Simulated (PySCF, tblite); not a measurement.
**C5H12BBrO: geometry, infrared bands and NMR shifts**

What infrared bands and NMR shifts should C5H12BBrO (`C[B@@H-](Br)[O+]1CCCC1`) show?

The runs use tblite 0.8.0 and PySCF 2.14.0, with density-fitted response routines of our own; the level of theory stands in each step. All values are computed, except where a source is named. Atoms count from 0, in the outputs and in this text.

### 1 Starting geometry

20 atoms, charge 0, multiplicity 1; geometry from: force field or distance geometry start.

Bonds of the start (Å): C0–B1 1.58, B1–Br2 2.04, B1–O3 1.42, O3–C4 1.35, C4–C5 1.50, C5–C6 1.51, C6–C7 1.53, C7–O3 1.35, C0–H8 1.10, C0–H9 1.11, C0–H10 1.11, B1–H11 1.20, C4–H12 1.11, C4–H13 1.11, C5–H14 1.12, C5–H15 1.09, C6–H16 1.12, C6–H17 1.11, C7–H18 1.12, C7–H19 1.09.

### 2 Relaxing the molecule with GFN2-xTB

Job settings and geometry (Å):

```
{"job": {"kind": "relax", "xc": "GFN2-xTB", "basis": "xTB"}, "charge": 0, "multiplicity": 1}
C      2.108400     0.796200     0.237800
B      1.490600    -0.647800     0.109000
Br     2.354600    -1.842700     1.515000
O      0.078000    -0.754200     0.128100
C     -0.587400    -0.817900    -1.043300
C     -1.529800     0.355200    -1.068200
C     -1.760700     0.590200     0.404300
C     -0.641200    -0.177400     1.112000
H      1.295200     1.540700     0.301700
H      2.811000     0.847500     1.089900
H      2.690800     1.038600    -0.678700
H      1.873800    -1.092600    -0.932800
H      0.175000    -0.755500    -1.854400
H     -1.116200    -1.791100    -1.093400
H     -1.046400     1.241500    -1.544200
H     -2.444000     0.089800    -1.603600
H     -1.695500     1.670500     0.689100
H     -2.763200     0.228100     0.711800
H     -1.167600    -0.983600     1.692600
H     -0.130800     0.475000     1.824400
```

Run with:

```console
$ OMP_NUM_THREADS=1 python probes_run.py task.json out
```

The driver reads the jobs from task.json and runs them one after another.

Output:

```text
step      E/eV     max force
  0    -713.38475    3.614
  1    -713.83880    2.180
  2    -714.01249    0.957
  3    -714.12713    0.659
  4    -714.20049    0.672
  5    -714.24276    0.454
  6    -714.26825    0.399
  7    -714.28962    0.317
  8    -714.30427    0.254
  9    -714.31210    0.191
 10    -714.31799    0.204
 11    -714.32370    0.173
 12    -714.32846    0.211
 13    -714.33259    0.178
 14    -714.33644    0.182
 15    -714.34074    0.164
 16    -714.34580    0.188
 17    -714.35114    0.183
 18    -714.35609    0.146
 19    -714.36035    0.137
 20    -714.36362    0.112
 21    -714.36578    0.100
 22    -714.36736    0.088
 23    -714.36884    0.086
 24    -714.37010    0.076
 25    -714.37101    0.061
 26    -714.37168    0.055
 27    -714.37228    0.060
 28    -714.37290    0.061
 29    -714.37364    0.078
 30    -714.37455    0.078
 31    -714.37567    0.087
 32    -714.37699    0.090
 33    -714.37860    0.114
 34    -714.38080    0.149
 35    -714.38400    0.171
 36    -714.38829    0.175
 37    -714.39301    0.176
 38    -714.39700    0.134
 39    -714.39979    0.142
 40    -714.40212    0.119
 41    -714.40443    0.112
 42    -714.40652    0.100
 43    -714.40812    0.108
 44    -714.40917    0.086
 45    -714.40977    0.053
 46    -714.41016    0.048
 47    -714.41048    0.045
 48    -714.41081    0.046
 49    -714.41099    0.035
 50    -714.41115    0.023
 51    -714.41124    0.022
 52    -714.41134    0.026
 53    -714.41143    0.022
 54    -714.41150    0.017
 55    -714.41156    0.020
 56    -714.41161    0.021
 57    -714.41168    0.024
 58    -714.41175    0.018
 59    -714.41181    0.017
 60    -714.41187    0.019
 61    -714.41194    0.022
 62    -714.41203    0.029
 63    -714.41216    0.028
 64    -714.41232    0.031
 65    -714.41251    0.029
 66    -714.41271    0.033
 67    -714.41294    0.034
 68    -714.41319    0.038
 69    -714.41348    0.040
 70    -714.41379    0.036
 71    -714.41409    0.039
 72    -714.41437    0.045
 73    -714.41464    0.048
 74    -714.41493    0.044
 75    -714.41524    0.040
 76    -714.41561    0.046
 77    -714.41607    0.059
 78    -714.41671    0.070
 79    -714.41766    0.086
 80    -714.41909    0.099
 81    -714.42133    0.141
 82    -714.42472    0.163
 83    -714.42257    0.337
 84    -714.41780    0.434
 85    -714.43383    0.151
 86    -714.43769    0.126
 87    -714.44523    0.151
 88    -714.44717    0.417
 89    -714.45637    0.135
 90    -714.46037    0.120
 91    -714.46756    0.161
 92    -714.46854    0.234
 93    -714.47251    0.110
 94    -714.47512    0.091
 95    -714.47817    0.084
 96    -714.48029    0.071
 97    -714.48078    0.077
 98    -714.48163    0.072
 99    -714.48305    0.079
100    -714.48361    0.078
101    -714.48420    0.056
102    -714.48486    0.047
103    -714.48552    0.075
104    -714.48638    0.071
105    -714.48752    0.088
106    -714.48893    0.077
107    -714.49044    0.081
108    -714.49172    0.088
109    -714.49292    0.088
110    -714.49418    0.085
111    -714.49595    0.077
112    -714.49806    0.111
113    -714.50048    0.112
114    -714.50276    0.084
115    -714.50430    0.069
116    -714.50501    0.086
117    -714.50526    0.083
118    -714.50577    0.056
119    -714.50612    0.044
120    -714.50638    0.056
121    -714.50655    0.050
122    -714.50674    0.041
123    -714.50693    0.027
124    -714.50711    0.032
125    -714.50727    0.036
126    -714.50745    0.042
127    -714.50767    0.037
128    -714.50795    0.041
129    -714.50831    0.039
130    -714.50868    0.054
131    -714.50906    0.054
132    -714.50942    0.051
133    -714.50977    0.035
134    -714.51003    0.040
135    -714.51019    0.039
136    -714.51038    0.027
137    -714.51049    0.020
138    -714.51056    0.034
139    -714.51062    0.023
140    -714.51066    0.017
141    -714.51074    0.014
142    -714.51077    0.011
143    -714.51080    0.010
144    -714.51081    0.009
```

Relaxation path: (not every step is listed)

| step | energy from step 0 (eV) | largest force (eV/Å) |
| --- | --- | --- |
| 0 | 0.0000 | 3.6143 |
| 1 | -0.4540 | 2.1803 |
| 2 | -0.6277 | 0.9566 |
| 3 | -0.7424 | 0.6590 |
| 4 | -0.8157 | 0.6715 |
| 5 | -0.8580 | 0.4537 |
| 6 | -0.8835 | 0.3987 |
| 7 | -0.9049 | 0.3171 |
| 8 | -0.9195 | 0.2539 |
| 21 | -0.9810 | 0.0998 |
| 34 | -0.9960 | 0.1492 |
| 47 | -1.0257 | 0.0446 |
| 60 | -1.0271 | 0.0193 |
| 73 | -1.0299 | 0.0481 |
| 86 | -1.0529 | 0.1256 |
| 99 | -1.0983 | 0.0791 |
| 112 | -1.1133 | 0.1107 |
| 125 | -1.1225 | 0.0362 |
| 138 | -1.1258 | 0.0337 |
| 139 | -1.1259 | 0.0230 |
| 140 | -1.1259 | 0.0169 |
| 141 | -1.1260 | 0.0139 |
| 142 | -1.1260 | 0.0115 |
| 143 | -1.1260 | 0.0100 |
| 144 | -1.1261 | 0.0093 |

Close pairs (by a distance rule), those that changed most:

| bond | before (Å) | after (Å) | change (Å) |
| --- | --- | --- | --- |
| B1–O3 | 1.417 | 1.649 | +0.233 |
| O3–C7 | 1.348 | 1.439 | +0.091 |
| O3–C4 | 1.349 | 1.437 | +0.088 |
| B1–Br2 | 2.037 | 1.975 | -0.063 |
| C0–B1 | 1.576 | 1.613 | +0.037 |
| C7–H18 | 1.124 | 1.091 | -0.033 |
| C6–H16 | 1.119 | 1.087 | -0.032 |
| C5–H14 | 1.116 | 1.091 | -0.025 |

The end geometry stands in the next job.

### 3 Infrared spectrum with GFN2-xTB

Job settings and geometry (Å):

```
{"job": {"kind": "ir", "xc": "GFN2-xTB", "basis": "xTB"}, "charge": 0, "multiplicity": 1}
C      2.264925     0.646809     0.083575
B      1.661301    -0.836184     0.274802
Br     1.928099    -1.549786     2.096561
O      0.016935    -0.813783     0.150134
C     -0.513325    -0.584916    -1.165204
C     -1.573837     0.501924    -1.018053
C     -2.025869     0.308141     0.427550
C     -0.709367    -0.027073     1.111805
H      2.000140     1.338576     0.884693
H      3.353090     0.596346     0.071800
H      1.967002     1.106601    -0.860566
H      1.973224    -1.632893    -0.549242
H      0.293347    -0.305364    -1.843948
H     -0.950814    -1.530395    -1.504329
H     -1.128269     1.489226    -1.145846
H     -2.378742     0.384953    -1.739401
H     -2.493231     1.192767     0.852979
H     -2.720373    -0.529480     0.502135
H     -0.821663    -0.626542     2.016985
H     -0.147722     0.881752     1.350534
```

Output:

```text
mode    cm-1     km/mol
  1     -19.3      1.59
  2      70.1      0.50
  3     137.3      1.93
  4     153.3      0.22
  5     205.3      0.50
  6     216.3      0.94
  7     251.5      0.39
  8     255.3      1.07
  9     378.5     29.93
 10     407.4     64.03
 11     557.0      0.73
 12     582.2      1.56
 13     665.6     21.59
 14     839.4      4.49
 15     858.5      4.86
 16     873.0     25.65
 17     896.3     66.12
 18     908.3     59.84
 19     933.6      2.36
 20     957.2     42.87
 21     990.9     12.11
 22     993.0      4.38
 23    1030.1     92.84
 24    1082.4     77.72
 25    1090.5     10.62
 26    1108.3    139.29
 27    1129.9      0.93
 28    1156.7      6.29
 29    1162.2      4.79
 30    1211.9      6.66
 31    1215.4      3.36
 32    1286.0      1.03
 33    1308.5      1.14
 34    1314.8      0.96
 35    1318.1      4.64
 36    1416.9     17.66
 37    1467.0      3.77
 38    1472.2      1.69
 39    1478.0      2.13
 40    1491.9      0.57
 41    1515.4      0.43
 42    1528.2      1.75
 43    2499.3    127.32
 44    2939.6     12.58
 45    2948.6      9.76
 46    2979.2     76.93
 47    2990.2     37.36
 48    2993.8      4.52
 49    2997.0      6.65
 50    2999.2     12.81
 51    3009.1     48.40
 52    3025.2     15.37
 53    3038.4     18.14
 54    3040.8     22.04
```

Which atoms move in the most intense modes:

| cm⁻¹ | km/mol | atoms |
| --- | --- | --- |
| 407 | 64.0 | B1 69 % |
| 896 | 66.1 | H10 32 %, C0 15 %, H9 15 % |
| 908 | 59.8 | O3 23 %, C7 21 %, C4 16 % |
| 1030 | 92.8 | H11 55 % |
| 1082 | 77.7 | O3 25 %, C7 21 %, C4 15 %, H11 11 % |
| 1108 | 139.3 | H11 66 %, B1 17 % |
| 2499 | 127.3 | H11 93 % |
| 2979 | 76.9 | H10 79 %, H8 11 % |

### 4 Nuclear shieldings: PBE0/pcSseg-1

Same as in step 3 but for these lines:

```diff
@@ -1,2 +1,2 @@
-{"job": {"kind": "ir", "xc": "GFN2-xTB", "basis": "xTB"}, "charge": 0, "multiplicity": 1}
+{"job": {"kind": "nmr", "xc": "PBE0", "basis": "pcSseg-1"}, "charge": 0, "multiplicity": 1}
 C      2.264925     0.646809     0.083575
```

Method: GIAO PBE0/pcSseg-1 NMR shielding, non-relativistic, gas phase.

Output:

```text
coarse grid: 73256 points
cycle   1  E = -2870.9901352974  dE = -3.249e-01  |g| = 8.091e-01  |ddm| = 3.906e+00
cycle   2  E = -2870.9916503089  dE = -1.515e-03  |g| = 5.821e-01  |ddm| = 8.458e-01
cycle   3  E = -2871.0433058281  dE = -5.166e-02  |g| = 2.083e-01  |ddm| = 5.184e-01
cycle   4  E = -2871.0513058021  dE = -8.000e-03  |g| = 5.088e-02  |ddm| = 1.750e-01
cycle   5  E = -2871.0517691411  dE = -4.633e-04  |g| = 1.283e-02  |ddm| = 4.446e-02
cycle   6  E = -2871.0518043169  dE = -3.518e-05  |g| = 1.366e-03  |ddm| = 1.191e-02
cycle   7  E = -2871.0518047175  dE = -4.006e-07  |g| = 7.866e-04  |ddm| = 2.658e-03
final grid: 156000 points
cycle   8  E = -2871.0518379578  dE = -8.854e-08  |g| = 9.597e-04  |ddm| = 3.150e-03
cycle   9  E = -2871.0518378309  dE =  1.269e-07  |g| = 1.191e-03  |ddm| = 2.305e-03
cycle  10  E = -2871.0518381976  dE = -3.667e-07  |g| = 4.869e-05  |ddm| = 1.282e-03
cycle  11  E = -2871.0518381981  dE = -4.779e-10  |g| = 1.169e-05  |ddm| = 4.785e-05
converged SCF energy = -2871.0518381981

GIAO shielding tensors (ppm)
atom      isotropic    diamagn.    paramagn.     s11        s22        s33       span
  0 C      181.909     251.961     -70.052    172.561    176.662    196.504     23.943
  1 B       89.601     181.555     -91.954     69.488     85.009    114.306     44.818
  2 Br    2605.269    3125.338    -520.069   2289.618   2703.490   2822.699    533.081
  3 O      272.628     402.161    -129.534    150.158    306.321    361.404    211.245
  4 C      112.992     244.922    -131.929     65.201    103.878    169.898    104.697
  5 C      157.247     251.253     -94.007    132.710    167.251    171.778     39.068
  6 C      158.500     251.554     -93.054    137.661    168.343    169.497     31.836
  7 C      115.240     245.615    -130.375     72.738    111.549    161.433     88.695
  8 H       31.441      31.802      -0.361     28.495     30.362     35.466      6.971
  9 H       31.314      29.042       2.271     26.551     29.014     38.376     11.825
 10 H       31.741      32.446      -0.705     26.657     30.405     38.162     11.506
 11 H       27.425      29.134      -1.709     23.935     28.751     29.590      5.655
 12 H       27.457      30.767      -3.310     22.796     27.622     31.952      9.156
 13 H       27.636      29.829      -2.193     21.936     26.132     34.840     12.904
 14 H       29.669      31.619      -1.950     25.371     27.880     35.756     10.385
 15 H       29.736      29.307       0.430     25.171     26.253     37.786     12.615
 16 H       29.759      29.613       0.147     25.578     26.348     37.353     11.774
 17 H       29.738      30.229      -0.491     24.898     27.312     37.005     12.107
 18 H       26.691      29.749      -3.058     19.273     30.046     30.753     11.480
 19 H       27.690      31.965      -4.275     21.810     29.458     31.803      9.993
```

It took 86 s on 1 thread of Arm Neoverse N1, shared host; peak memory 0.92 GiB.

Shifts follow as δ = σ(reference) − σ, with reference shieldings (ppm) from runs at the same level and on the same kind of geometry: ¹H TMS 31.72, ¹³C TMS 186.9, ¹⁷O H2O 336.1, ¹¹B BF3·OEt2 100.1, ⁷⁹Br HBr 2622. The references are single molecules in the gas phase, so shifts against H2O, NH3, PH3, H3PO4 or CFCl3 are not on the usual liquid scales and can be off by tens of ppm. Atoms listed in one row are averaged.

| atoms | environment | σ (ppm) | δ (ppm) | δ scaled to CDCl3 |
| --- | --- | --- | --- | --- |
| C4, C7 | sp3 CH2 bonded to O | 114.1 | 72.8 | 69.1 |
| C5, C6 | sp3 CH2 in a ring | 157.9 | 29.1 | 26.4 |
| C0 | methyl carbon bonded to B | 181.9 | 5.0 | 3.0 |
| H12, H18 | hydrogen on an sp3 CH2 bonded to O | 27.07 | 4.64 | 4.48 |
| H11 | hydrogen on a boron bonded to C, Br, O | 27.43 | 4.29 | – |
| H13, H19 | hydrogen on an sp3 CH2 bonded to O | 27.66 | 4.05 | 3.93 |
| H14, H17 | hydrogen on an sp3 CH2 in a ring | 29.70 | 2.01 | 2.00 |
| H15, H16 | hydrogen on an sp3 CH2 in a ring | 29.75 | 1.97 | 1.96 |
| H8, H9, H10 | hydrogen on a methyl carbon bonded to B | 31.50 | 0.22 | 0.31 |
| B1 | boron bonded to C, Br, O, H | 89.6 | 10.5 | – |
| Br2 | bromine bonded to B | 2605 | 17 | – |
| O3 | donor oxygen of a Lewis adduct | 272.6 | 63.5 | – |

The scaled column applies a straight-line fit of computed shieldings to shifts measured in CDCl3, with any fitted terms for Cl, Br or S neighbours (root-mean-square error 0.16 ppm for H, 1.9 ppm for C).

The run also stored atomic charges by several schemes (e):

| atoms | Mulliken | IAO | Hirshfeld | ESP fit |
| --- | --- | --- | --- | --- |
| C0 | -0.48 | -0.57 | -0.22 | -0.45 |
| B1 | 0.30 | -0.02 | 0.05 | 0.14 |
| Br2 | -0.39 | -0.20 | -0.17 | -0.28 |
| O3 | -0.57 | -0.20 | 0.01 | -0.18 |
| C4, C7 | 0.08 | -0.06 | 0.03 | 0.06 |
| C5, C6 | -0.27 | -0.27 | -0.06 | -0.07 |

Mayer bond orders: C0–B1 1.03, B1–Br2 0.92, B1–O3 0.42, O3–C4 0.79, C4–C5 1.04, C5–C6 1.03, C6–C7 1.04, C7–O3 0.79.

Ring of atoms O3, C4, C5, C6, C7: NICS(0) -8.5, NICS(1) -3.8, NICS(1)zz -4.8 ppm (means of both faces).

### 5 Summary of results

| quantity | value |
| --- | --- |
| strongest single infrared mode (GFN2-xTB) | 1108 cm⁻¹, 139 km/mol |
| zero-point energy (GFN2-xTB) | 104.9 kcal/mol |
| ¹³C shifts against TMS (PBE0/pcSseg-1, means over atoms taken as alike) | 72.8, 29.1, 5.0 ppm |
| ¹H shifts against TMS (PBE0/pcSseg-1, means over atoms taken as alike) | 4.64, 4.29, 4.05, 2.01, 1.97, 0.22 ppm |
| ¹¹B shifts against BF3·OEt2 (PBE0/pcSseg-1) | 10.5 ppm |
| ⁷⁹Br shifts against HBr (PBE0/pcSseg-1) | 17 ppm |
| ¹⁷O shifts against H2O (PBE0/pcSseg-1) | 63.5 ppm |

**Reading.** Over 144 steps the energy fell by 1.126 eV; of the close pairs, B1–O3 changed most, 1.417 to 1.649 Å. The lowest mode is slightly imaginary (19i cm⁻¹), a soft motion within the noise of the Hessian, so the minimum is not strictly shown. The strongest single mode, at 1108 cm⁻¹, moves mainly H11. GFN2-xTB is a fitted tight-binding method: band positions and strengths are rough. Its intensities can rank the bands wrongly. At PBE0/pcSseg-1: The widest tensor belongs to Br2: span 533 ppm, with a paramagnetic part of -520 ppm. Spin-orbit coupling is left out, which matters for shieldings and couplings at and beside the heavy atoms.
